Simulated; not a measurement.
# RuS: one candidate structure, part 2 of 2

Aim: relax RuS from this start, zinc blende type (F-43m, No. 216), and see where it ends.

DFT r2SCAN, scalar-relativistic, plane waves, PAW. The steps go on from the part before.

**4. Full relaxation**

Contents of input.yaml:

```yaml
crystal:
  lattice:
    - [0.0, 2.5878243154, 2.5878243154]
    - [2.5878243154, 0.0, 2.5878243154]
    - [2.5878243154, 2.5878243154, 0.0]
  atoms:
    - { symbol: Ru, position: [0.0, 0.0, 0.0], spin: 0.29 }
    - { symbol: S, position: [0.25, 0.25, 0.25] }
basis:
  ecutwfc: 500
kpoints:
  mp_grid: { grid: [18, 18, 18] }
hamiltonian:
  xc: r2scan
scf:
  occupations: { method: gaussian, width: 0.1 }
output:
  forces: true
  stress: true
  eigenvalues: true
  populations: true
magnetization:
  spin_polarized: true
relax:
  adjacent_minimum: "off"
  f_tol: 0.01
  max_steps: 80
  cell: { stress_tol: 0.05 }
```

Launch:

```bash
> dft run input.yaml --threads 1 --pin off --max-ram 2560MiB --backend cpu --events-out ev --progress --plain --runs-dir out
```

The program printed, shortened:

```text
Warning: RAYON_NUM_THREADS=1 ignored (pool sized by the plan → 1); use --threads N
[...]
Pseudopotentials: kind: paw
Pseudopotential: Ru, paw, valence charge 16, recommended cutoff 500 eV (meta_gga), Ru.paw
Pseudopotential: S, paw, valence charge 6, recommended cutoff 500 eV (meta_gga), S.paw
Functional definition: r2SCAN
[...]
Crystal: 2 atoms, lattice volume = 34.660 Å³
Basis set: ecut = 500 eV, 893 PW (Γ), exchange–correlation on 108×108×108 points (64 copies of the dense FFT grid, shifted against one another)
Bands: 16, of which v1, the nominal top of the filled ones, is band 11 counted from 1 (10 counted from 0)
Symmetry: 24 space group operations
Space group: F-43m (ITA 216), of the structure as read, at distance tolerance 3.3e-5 Å
Magnetic group: BNS 216.74 (UNI 1576), of the structure as read, at distance tolerance 3.3e-5 Å
k-points: 195 of 5832 (time reversal used)
[...]
Starting moments: Σ|m| = 0.29 μB on 1 of 2 sites
[...]
WARN: the starting moments were not kept: the SCF closed with an absolute magnetisation of 1.1e-6 μB, where they sum to 0.29 μB in size (1 site). That is at most 0.1 of that sum. Measured as dr2_m measures the in/out step, that magnetisation stands 4.9e-13 eV from none, at or under the [...]
       -0.044541       0.000000       0.000000
        0.000000      -0.044541       0.000000
        0.000000       0.000000      -0.044541
  P = ⅓ Tr σ = -0.0445 GPa (-0.445 kbar)
--- Band table (eV; the first three rows and the last of 390) ---
  k-point 0 ↑: bands = ["-61.8497", "-31.1369", "-31.1369", "-31.1369", "-3.0264", "6.5576", "6.5576", "6.5576", "10.8366", "10.8366", "15.7584", "16.9151", "16.9151", "16.9151", "21.5102", "21.5102"]
[...]
--- Relaxed structure (2 steps of the walk, 2 accepted, 1 SCFs on fresh bases) ---
  F+E_penalty+E_count = -6797.03278753 eV   max|allowed force component| = 6.361e-17 eV/Å   (the final SCF, on the basis selected at the relaxed cell)
  cell:  # Å, volume = 34.5912 Å³
    - [-5.859677837829929e-34, 2.586099856308686, 2.586099856308686]
    - [2.586099856308686, -4.866080291415288e-33, 2.586099856308686]
    - [2.586099856308686, 2.586099856308686, -4.891557151579766e-33]
  atoms:
    - { symbol: Ru, position: [6.574009322882099e-34, -7.070160969892068e-34, -6.8220851463870835e-34] }
    - { symbol: S, position: [0.25, 0.25, 0.25] }
--- Löwdin populations: 2 sites ---
  site symbol       q [e]    m [muB]
     0     Ru     15.8755    -0.0000
     1      S      5.8762     0.0000
  spilling = 0.011287 (of n_electrons = 22.000000)
```

Run time: 3.9 min. Hardware: 1 thread of Arm Neoverse V2, shared host; peak memory 0.66 GiB.

The steps of the relaxation:

```
step  E - E(step 1) (eV/cell)  largest force component (eV/Å)  pressure (GPa)  volume (Å³)
   1                   0.0000                          0.0000           -0.36        34.66
   2                  -0.0001                          0.0000           -0.04        34.59
   3                  -0.0001                          0.0000           -0.04        34.59
```

Step 1 is the start. Step 3 repeats the geometry before it on a plane-wave basis chosen anew for that cell, so its energy need not be comparable with the rows above.

Lengths and angles in the start's conventional setting:

|  | before | after | change |
| --- | --- | --- | --- |
| a (Å) | 5.176 | 5.172 | -0.1 % |
| b (Å) | 5.176 | 5.172 | -0.1 % |
| c (Å) | 5.176 | 5.172 | -0.1 % |
| volume (Å³/atom) | 17.33 | 17.30 | -0.2 % |
| shortest distance (Å) | 2.241 | 2.240 | -0.1 % |
| space group (0.01 Å) | F-43m | F-43m | same |

The run keeps the 24 symmetry operations of the start, so it could not have lowered the symmetry.

By site:

| atom | Löwdin electrons |
| --- | --- |
| Ru1 | 15.88 |
| S2 | 5.88 |

The Löwdin counts miss 0.25 of the 22 electrons, which the atomic orbitals do not span, so they are no charges.

**5. Changing settings: ecutwfc 500 eV, occupations.method cold**

Contents of input.yaml:

```yaml
crystal:
  lattice:
    - [0.0, 2.5860998563, 2.5860998563]
    - [2.5860998563, 0.0, 2.5860998563]
    - [2.5860998563, 2.5860998563, 0.0]
  atoms:
    - { symbol: Ru, position: [0.0, 0.0, 0.0], spin: 0.29 }
    - { symbol: S, position: [0.25, 0.25, 0.25] }
basis:
  ecutwfc: "500 eV"
kpoints:
  mp_grid: { grid: [18, 18, 18] }
hamiltonian:
  xc: r2scan
scf:
  occupations: { method: cold, width: 0.1 }
output:
  forces: true
  eigenvalues: true
  stress: true
magnetization:
  spin_polarized: true
```

Launch:

```bash
> dft run input.yaml --threads 1 --pin off --max-ram 2560MiB --backend cpu --events-out ev --progress --plain --runs-dir out
```

The program printed, shortened:

```text
Warning: RAYON_NUM_THREADS=1 ignored (pool sized by the plan → 1); use --threads N
[...]
Pseudopotentials: kind: paw
Pseudopotential: Ru, paw, valence charge 16, recommended cutoff 500 eV (meta_gga), Ru.paw
Pseudopotential: S, paw, valence charge 6, recommended cutoff 500 eV (meta_gga), S.paw
Functional definition: r2SCAN
[...]
Crystal: 2 atoms, lattice volume = 34.591 Å³
Basis set: ecut = 500 eV, 893 PW (Γ), exchange–correlation on 108×108×108 points (64 copies of the dense FFT grid, shifted against one another)
Bands: 16, of which v1, the nominal top of the filled ones, is band 11 counted from 1 (10 counted from 0)
Symmetry: 24 space group operations
Space group: F-43m (ITA 216), of the structure as read, at distance tolerance 3.3e-5 Å
Magnetic group: BNS 216.74 (UNI 1576), of the structure as read, at distance tolerance 3.3e-5 Å
k-points: 195 of 5832 (time reversal used)
[...]
Starting moments: Σ|m| = 0.29 μB on 1 of 2 sites
[...]
WARN: the starting moments were not kept: the SCF closed with an absolute magnetisation of 4.5e-6 μB, where they sum to 0.29 μB in size (1 site). That is at most 0.1 of that sum. Measured as dr2_m measures the in/out step, that magnetisation stands 8.7e-12 eV from none, at or under the [...]
SCF converged after 17 iterations
Magnetization: 0.0000 μB (11.0000 up, 11.0000 down)
Absolute magnetization: 0.0000 μB (∫|ρ↑−ρ↓|, with the PAW one-centre terms)
Spin contamination: 0.0000 ħ² per cell (⟨S²⟩ above its minimum at these occupations)
Per-site moments (μB) at R_I (Å): [(2.5829362812424412e-6, 0.923846621065123), (5.488447343776227e-8, 0.923846621065123)]
Free energy (F): -6797.029183 eV
[...]
E sigma→0 (E₀):  -6797.029225 eV
Entropy (-TS):   0.000124 eV (0.062 meV/atom)
Fermi energy:    13.295063 eV
[...]
--- Forces (eV/Å), atoms counted from 1 ---
  atom   1  Ru    -0.00000000     0.00000000    -0.00000000
  atom   2  S      0.00000000     0.00000000     0.00000000
[...]
--- Stress (GPa, compression-positive) ---
       -0.077245      -0.000000       0.000000
       -0.000000      -0.077245      -0.000000
        0.000000      -0.000000      -0.077245
  P = ⅓ Tr σ = -0.0772 GPa (-0.772 kbar)
--- Band table (eV; the first three rows and the last of 390) ---
  k-point 0 ↑: bands = ["-61.8491", "-31.1363", "-31.1363", "-31.1363", "-3.0268", "6.5575", "6.5575", "6.5575", "10.8371", "10.8371", "15.7584", "16.9151", "16.9151", "16.9151", "21.5101", "21.5101"]
[...]
```

Wall time 80 s (1 thread of Arm Neoverse V2, shared host); peak memory 0.63 GiB.

| run | ending | energy change | pressure (GPa) | gap (eV) | force (eV/Å) | cycles | time |
| --- | --- | --- | --- | --- | --- | --- | --- |
| step 4 | converged | 0 | 0.0 | 0.00 | 0.00 | - | 3.9 min |
| variant | converged | -0.1 meV/atom (σ→0) | -0.1 | 0.00 | 0.00 | 17 | 80 s |

Changing the smearing leaves the energy as it was (-0.1 meV/atom).

**6. Results**

What follows sums up all 2 parts. Changes of volume or cell count from the first structure of part 1.

Formation energies count from the elements, computed with the same settings in runs not shown here.

| quantity | value |
| --- | --- |
| cell (conventional) | a = 5.172 Å, b = 5.172 Å, c = 5.172 Å, α = 90.00°, β = 90.00°, γ = 90.00° |
| space group | F-43m (No. 216) |
| volume | 17.30 Å³/atom |
| gap on the mesh | none (metal) |
| formation energy from the elements | -0.253 eV/atom |

What this shows: The space group stayed F-43m, and from the first guess the volume went from 19.00 to 17.30 Å³/atom. With -0.25 eV/atom it lies under the elements, which doesn't yet make it stable against other compounds of them. The magnetic state reached may not be the lowest one. 
